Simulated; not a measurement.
# TiPt: the cost of one run

Method: DFT PBEsol, scalar-relativistic, plane waves, PAW.

## Step 1: The system as given

It takes space group Pm-3m (No. 221, cubic). The conventional cell has a = 2.971 Å, b = 2.971 Å, c = 2.971 Å, α = 90.00°, β = 90.00°, γ = 90.00°. Ti (site symmetry m-3m) has 8 Ni at 2.57 Å in its first shell of neighbours. Around Ni (site symmetry m-3m) lie 8 Ti at 2.57 Å.

Structure file:

```
Ti Ni
1.0
     2.97087    0.00000    0.00000
     0.00000    2.97087    0.00000
     0.00000    0.00000    2.97087
Ti Ni
1 1
Direct
  0.50000 0.50000 0.50000
  0.00000 0.00000 0.00000
```

It is the result of an earlier relaxation at this level (volume 13.11 Å³/atom; gap on the mesh: none (metal)).

## Step 2: Swap Ni → Pt

TiPt starts from the relaxed positions of TiNi, with all lengths scaled by 1.029, a guess from tabulated radii.

## Step 3: A first look at the start (TiPt)

Input file input.yaml:

```yaml
crystal:
  lattice:
    - [3.0559588359, 0.0, 0.0]
    - [0.0, 3.0559588359, 0.0]
    - [0.0, 0.0, 3.0559588359]
  atoms:
    - { symbol: Ti, position: [0.5, 0.5, 0.5] }
    - { symbol: Pt, position: [0.0, 0.0, 0.0] }
basis:
  ecutwfc: 420
kpoints:
  mp_grid: { grid: [6, 6, 6] }
hamiltonian:
  xc: pbesol
scf:
  occupations: { method: gaussian, width: 0.1 }
output:
  forces: true
  stress: true
  eigenvalues: true
```

Started as:

```bash
$ dft run input.yaml --threads 1 --pin off --max-ram 2560MiB --backend cpu --events-out ev --progress --plain --runs-dir out
```

Q: Estimate wall time and peak memory on 1 thread of Intel Xeon Platinum 8488C (Sapphire Rapids), shared host.

About 1.3 s, with a peak of 0.35 GiB.
